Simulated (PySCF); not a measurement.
# C5H12NP: magnetic properties

What do calculations give for the magnetic properties of C5H12NP (`C[C@@H]1CCP(N)C1`)?

Programs: PySCF 2.14.0, with routines of our own; each step states its level. All values are computed. Atoms count from 0.

## 1. The system as given

19 atoms, charge 0, multiplicity 1; geometry from: GFN2-xTB.

## 2. Magnetic properties: GIAO wB97X-D/pcSseg-1

What the job is given:

```
{"job": {"kind": "mag", "xc": "wB97X-D", "basis": "pcSseg-1", "isotopologues": 2}, "charge": 0, "multiplicity": 1}
C     -1.778977    -1.472660    -0.084844
C     -0.561467    -0.583638     0.129156
C     -0.928452     0.845775     0.520313
C      0.368279     1.651373     0.524142
P      1.470382     0.959611    -0.826127
N      2.527685     0.080778     0.229431
C      0.283239    -0.440704    -1.134728
H     -2.416755    -1.062381    -0.865788
H     -1.474701    -2.474719    -0.379763
H     -2.362709    -1.545319     0.830366
H      0.066228    -1.008425     0.918740
H     -1.617957     1.252195    -0.224182
H     -1.418219     0.884337     1.494766
H      0.900627     1.529905     1.470027
H      0.186358     2.715502     0.364101
H      3.128401    -0.528528    -0.320305
H      3.136571     0.728836     0.722806
H     -0.347414    -0.171993    -1.986974
H      0.829077    -1.350694    -1.388598
```

Level: GIAO wB97X-D/pcSseg-1 magnetisability, rotational g tensor and spin-rotation constants, non-relativistic, gas phase.

Launch:

```console
$ OMP_NUM_THREADS=1 python excited_run.py task.json out
```

One launch serves the whole session: the jobs run in the order shown.

The log of the run:

```text
coarse grid: 15560 points
cycle   1  E = -593.6500232349  dE =  1.023e+00  |g| = 3.960e-01  |ddm| = 3.819e+00
cycle   2  E = -593.6679735532  dE = -1.795e-02  |g| = 3.289e-01  |ddm| = 5.798e-01
cycle   3  E = -593.6904602288  dE = -2.249e-02  |g| = 4.960e-02  |ddm| = 2.608e-01
cycle   4  E = -593.6910114606  dE = -5.512e-04  |g| = 1.678e-02  |ddm| = 7.280e-02
cycle   5  E = -593.6910810799  dE = -6.962e-05  |g| = 4.946e-03  |ddm| = 2.379e-02
cycle   6  E = -593.6910881077  dE = -7.028e-06  |g| = 1.158e-03  |ddm| = 7.568e-03
final grid: 143424 points
cycle   7  E = -593.7393268935  dE = -2.007e-04  |g| = 5.143e-03  |ddm| = 4.906e-02
cycle   8  E = -593.7393313581  dE = -4.465e-06  |g| = 4.483e-03  |ddm| = 1.204e-02
cycle   9  E = -593.7393356966  dE = -4.338e-06  |g| = 5.465e-04  |ddm| = 3.796e-03
cycle  10  E = -593.7393358139  dE = -1.173e-07  |g| = 3.228e-04  |ddm| = 1.528e-03
cycle  11  E = -593.7393358399  dE = -2.600e-08  |g| = 5.947e-05  |ddm| = 4.773e-04
cycle  12  E = -593.7393358416  dE = -1.690e-09  |g| = 3.254e-05  |ddm| = 2.095e-04
cycle  13  E = -593.7393358419  dE = -3.635e-10  |g| = 6.674e-06  |ddm| = 5.636e-05
converged SCF energy = -593.7393358419

Magnetisability tensor (1e-30 J/T^2)
    -1499.58       13.98      -55.06
       13.98    -1423.66       30.59
      -55.06       30.59    -1426.01
isotropic -1449.75   principal values   -1535.58  -1429.22  -1384.45
isotropic susceptibility -87.306 1e-6 cm^3/mol

Inertial axes            a          b          c
rot. const./GHz      3.7369     1.6227     1.3906
chi total           -88.374    -84.446    -89.098
chi diamagnetic    -456.233   -873.822  -1007.272
chi paramagnetic    367.859    789.376    918.173
quadrupole/D A        1.543      3.048     -4.591
g nuclear            0.6381     0.5948     0.5998
g electronic        -0.6458    -0.6018    -0.5998
g total             -0.0077    -0.0070    -0.0001

Spin-rotation constants (kHz, H = +C I.J)
atom  isotope        aa         bb         cc
  4    31P        6.274      2.975      2.398
  5    14N        0.235      0.025      0.063
  7     1H       -0.365     -0.184      0.009
  8     1H       -0.401      0.037     -0.150
  9     1H       -0.237     -0.116     -0.077
 10     1H       -0.356     -0.155      0.035
 11     1H       -0.382     -0.167      0.007
 12     1H       -0.290     -0.094     -0.063
 13     1H       -0.386     -0.175      0.017
 14     1H       -0.380     -0.006     -0.102
 15     1H       -0.436     -0.019     -0.170
 16     1H       -0.173     -0.165     -0.144
 17     1H       -0.364     -0.189      0.012
 18     1H       -0.397      0.050     -0.166
  0    13C*       0.486      0.260      0.208
  1    13C*       0.666      0.236      0.265
  2    13C*       0.655      0.229      0.291
  3    13C*       0.648      0.273      0.242
  6    13C*       0.605      0.322      0.268
* in the singly substituted isotopologue

Isotopologues: g along a, b, c
2H    at 7,8,9,10,11,12    -0.0061    -0.0059     0.0000
13C   at 0                 -0.0077    -0.0069    -0.0001
```

Wall time 44 s (1 thread of Arm Neoverse V1, shared host); peak memory 0.89 GiB.

In short:

```csv
quantity,value
magnetisability,-1450·10⁻³⁰ J/T²
molar susceptibility,-87.3·10⁻⁶ cm³/mol
"rotational g (a, b, c)","-0.0077, -0.0070, -0.0001"
```

## 3. Magnetic properties: GIAO B97-2/cc-pVDZ

Settings changed since step 2:

```diff
@@ -1,2 +1,2 @@
-{"job": {"kind": "mag", "xc": "wB97X-D", "basis": "pcSseg-1", "isotopologues": 2}, "charge": 0, "multiplicity": 1}
+{"job": {"kind": "mag", "xc": "B97-2", "basis": "cc-pVDZ", "scf": {"conv": 1e-07}}, "charge": 0, "multiplicity": 1}
 C     -1.778977    -1.472660    -0.084844
```

Level: GIAO B97-2/cc-pVDZ magnetisability, rotational g tensor and spin-rotation constants, non-relativistic, gas phase.

The log of the run:

```text
final grid: 143424 points
cycle   1  E = -593.7409725018  dE =  7.489e-01  |g| = 5.282e-01  |ddm| = 7.756e+00
cycle   2  E = -593.6926542269  dE =  4.832e-02  |g| = 6.921e-01  |ddm| = 2.097e+00
cycle   3  E = -593.8124442457  dE = -1.198e-01  |g| = 5.809e-02  |ddm| = 1.128e+00
cycle   4  E = -593.8132491497  dE = -8.049e-04  |g| = 2.283e-02  |ddm| = 1.315e-01
cycle   5  E = -593.8133730699  dE = -1.239e-04  |g| = 5.620e-03  |ddm| = 4.352e-02
cycle   6  E = -593.8133799985  dE = -6.929e-06  |g| = 2.356e-03  |ddm| = 1.190e-02
cycle   7  E = -593.8133813754  dE = -1.377e-06  |g| = 2.994e-04  |ddm| = 4.083e-03
cycle   8  E = -593.8133813976  dE = -2.225e-08  |g| = 9.067e-05  |ddm| = 7.687e-04
converged SCF energy = -593.8133813976

Magnetisability tensor (1e-30 J/T^2)
    -1482.99       14.59      -52.69
       14.59    -1410.36       31.89
      -52.69       31.89    -1417.33
isotropic -1436.89   principal values   -1519.75  -1416.97  -1373.95
isotropic susceptibility -86.532 1e-6 cm^3/mol

Inertial axes            a          b          c
rot. const./GHz      3.7369     1.6227     1.3906
chi total           -87.415    -83.684    -88.496
chi diamagnetic    -454.447   -872.163  -1006.077
chi paramagnetic    367.032    788.479    917.582
quadrupole/D A        1.135      2.858     -3.993
g nuclear            0.6381     0.5948     0.5998
g electronic        -0.6444    -0.6011    -0.5995
g total             -0.0063    -0.0063     0.0003

Spin-rotation constants (kHz, H = +C I.J)
atom  isotope        aa         bb         cc
  4    31P        5.514      2.576      2.115
  5    14N        0.214      0.023      0.056
  7     1H       -0.364     -0.188      0.011
  8     1H       -0.404      0.039     -0.153
  9     1H       -0.234     -0.118     -0.077
 10     1H       -0.355     -0.154      0.038
 11     1H       -0.381     -0.166      0.011
 12     1H       -0.292     -0.091     -0.061
 13     1H       -0.391     -0.178      0.019
 14     1H       -0.378     -0.005     -0.102
 15     1H       -0.436     -0.021     -0.173
 16     1H       -0.168     -0.170     -0.146
 17     1H       -0.366     -0.188      0.016
 18     1H       -0.401      0.053     -0.165
  0    13C*       0.430      0.230      0.184
  1    13C*       0.606      0.216      0.245
  2    13C*       0.588      0.206      0.265
  3    13C*       0.582      0.244      0.220
  6    13C*       0.541      0.296      0.243
* in the singly substituted isotopologue
```

Run time: 27 s. Hardware: 1 thread of Arm Neoverse V1, shared host; peak memory 0.79 GiB.

From this job:

```csv
quantity,value
magnetisability,-1437·10⁻³⁰ J/T²
molar susceptibility,-86.5·10⁻⁶ cm³/mol
"rotational g (a, b, c)","-0.0063, -0.0063, 0.0003"
```

## 4. Magnetic properties: GIAO LDA/pcSseg-0

Settings changed since step 3:

```diff
@@ -1,2 +1,2 @@
-{"job": {"kind": "mag", "xc": "B97-2", "basis": "cc-pVDZ", "scf": {"conv": 1e-07}}, "charge": 0, "multiplicity": 1}
+{"job": {"kind": "mag", "xc": "LDA", "basis": "pcSseg-0", "scf": {"aux": "cc-pvdz-ri", "max_cycle": 94}}, "charge": 0, "multiplicity": 1}
 C     -1.778977    -1.472660    -0.084844
```

With the program's defaults for keys left out, this is: GIAO LDA/pcSseg-0 magnetisability, rotational g tensor and spin-rotation constants, non-relativistic, gas phase.

The log of the run:

```text
final grid: 143424 points
cycle   1  E = -589.3157355672  dE =  4.777e-01  |g| = 6.519e-01  |ddm| = 4.436e+00
cycle   2  E = -589.1130214668  dE =  2.027e-01  |g| = 1.102e+00  |ddm| = 2.333e+00
cycle   3  E = -589.4220533783  dE = -3.090e-01  |g| = 9.453e-02  |ddm| = 1.695e+00
cycle   4  E = -589.4240082970  dE = -1.955e-03  |g| = 5.119e-02  |ddm| = 2.740e-01
cycle   5  E = -589.4245936031  dE = -5.853e-04  |g| = 1.477e-02  |ddm| = 1.118e-01
cycle   6  E = -589.4246512727  dE = -5.767e-05  |g| = 2.936e-03  |ddm| = 3.614e-02
cycle   7  E = -589.4246532425  dE = -1.970e-06  |g| = 1.151e-03  |ddm| = 6.603e-03
cycle   8  E = -589.4246535948  dE = -3.523e-07  |g| = 1.348e-04  |ddm| = 2.124e-03
cycle   9  E = -589.4246536002  dE = -5.416e-09  |g| = 5.626e-05  |ddm| = 5.093e-04
cycle  10  E = -589.4246536010  dE = -7.888e-10  |g| = 1.819e-05  |ddm| = 1.198e-04
converged SCF energy = -589.4246536010

Magnetisability tensor (1e-30 J/T^2)
    -1562.13       10.20      -52.54
       10.20    -1494.07       30.50
      -52.54       30.50    -1483.68
isotropic -1513.29   principal values   -1593.88  -1500.20  -1445.80
isotropic susceptibility -91.133 1e-6 cm^3/mol

Inertial axes            a          b          c
rot. const./GHz      3.7369     1.6227     1.3906
chi total           -92.431    -88.392    -92.576
chi diamagnetic    -457.452   -873.875  -1006.849
chi paramagnetic    365.022    785.483    914.274
quadrupole/D A        3.133      2.657     -5.789
g nuclear            0.6381     0.5948     0.5998
g electronic        -0.6408    -0.5988    -0.5973
g total             -0.0027    -0.0041     0.0025

Spin-rotation constants (kHz, H = +C I.J)
atom  isotope        aa         bb         cc
  4    31P        6.562      3.041      2.466
  5    14N        0.240      0.017      0.060
  7     1H       -0.410     -0.199      0.004
  8     1H       -0.443      0.026     -0.162
  9     1H       -0.278     -0.129     -0.087
 10     1H       -0.388     -0.162      0.030
 11     1H       -0.420     -0.181      0.004
 12     1H       -0.326     -0.109     -0.070
 13     1H       -0.429     -0.190      0.009
 14     1H       -0.406     -0.024     -0.110
 15     1H       -0.484     -0.041     -0.186
 16     1H       -0.221     -0.185     -0.161
 17     1H       -0.400     -0.204      0.007
 18     1H       -0.433      0.039     -0.177
  0    13C*       0.443      0.250      0.197
  1    13C*       0.636      0.217      0.263
  2    13C*       0.625      0.210      0.292
  3    13C*       0.649      0.264      0.238
  6    13C*       0.577      0.330      0.269
* in the singly substituted isotopologue
```

Run time: 8.4 s. Hardware: 1 thread of Arm Neoverse V1, shared host; peak memory 0.49 GiB.

It converged, yet the result is unsound: the fitting basis cc-pvdz-ri is not made for Coulomb and exchange fitting here.

## 5. The levels compared

```csv
level,ξ (10⁻³⁰ J/T²),g(a),g(b),gap (eV),functions,time
GIAO wB97X-D/pcSseg-1,-1450,-0.0077,-0.0070,10.39,186,44 s
GIAO B97-2/cc-pVDZ,-1437,-0.0063,-0.0063,6.64,162,27 s
```

## 6. Summary of results

```
                                              quantity                               value
       magnetisability (step 2, GIAO wB97X-D/pcSseg-1)                    -1450·10⁻³⁰ J/T²
  molar susceptibility (step 2, GIAO wB97X-D/pcSseg-1)                  -87.3·10⁻⁶ cm³/mol
rotational g (a, b, c) (step 2, GIAO wB97X-D/pcSseg-1)           -0.0077, -0.0070, -0.0001
                       magnetisability over the levels           -1450 to -1437·10⁻³⁰ J/T²
                                                  runs  0 failed, 1 ended on unsound input
```

**Reading.** The magnetisability spreads by 0.9 % over 2 levels, from GIAO wB97X-D/pcSseg-1 (44 s) to GIAO B97-2/cc-pVDZ (27 s); the runs took 27 s to 44 s. Two levels can agree by chance, so this spread shows no convergence. Vibrational averaging and real surroundings are missing from these values.
